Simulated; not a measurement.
SiF: the effect of target pressure

The system is SiF.

```
Si F
1.0
     3.02860    0.00000    0.00000
     0.00000    3.02860    0.00000
     0.00000    0.00000    3.02860
Si F
1 1
Direct
  0.50000 0.50000 0.50000
  0.00000 0.00000 0.00000
```

The cell was built by a generator and needn't be a form met in nature.

Alike in all runs:

| Property | Result |
| --- | --- |
| Program | unnamed code |
| Task | relaxation of cell and atoms |
| Functional | PBEsol |
| Potentials or basis | built-in PAW |
| Cutoff | 420 eV (not typed: the program's choice for these potentials) |
| k mesh | 9 × 9 × 9 |
| Occupations | fermi-dirac, width 0.05 eV |
| Spin | no spin polarisation |

Each run relaxes the cell or the atoms first.

| target pressure | relaxed volume (Å³/atom) |
| --- | --- |
| 0 GPa | 13.26 |
| 2 GPa | ? |
| 5 GPa | 12.59 |
| 10 GPa | 12.06 |
| 20 GPa | 11.25 |
| 30 GPa | 10.64 |

Q: What does the run with target pressure 2 GPa give?

A: Relaxed volume 12.97 Å³/atom.

Worked out: In Murnaghan's law V^(-B') rises as a straight line in P. The other rows fit best with B' = 3.7, V0 = 13.26 Å³/atom and B0 = 88 GPa, which gives 12.97 Å³/atom at 2 GPa, against the run's 12.97.

Caveats: the plane-wave basis is chosen anew once the cell has moved, so the energies of steps on either side of that aren't comparable; an odd number of electrons without spin polarisation forces a metal; a magnetic or distorted state may lie lower; the PAW data sets come from PBE, with cores solved anew for the run's functional, which leaves a small shift of forces and pressure; the volume moved by over 15 % (some runs).

Runs at the PBE level aren't shown here.

Time and hardware: 6 timed runs behind this (PBEsol cell relaxation; inputs of 2 atoms) took 3 to 3.9 s of wall time each (median 3.2 s), on 2 threads of Intel Xeon Platinum 8375C (Ice Lake). Launch command: `dft run input.yaml --threads 2 --pin off --max-ram 5632MiB --backend cpu --events-out ev --progress --plain --runs-dir out`. The hosts were shared, and the program was a development build.
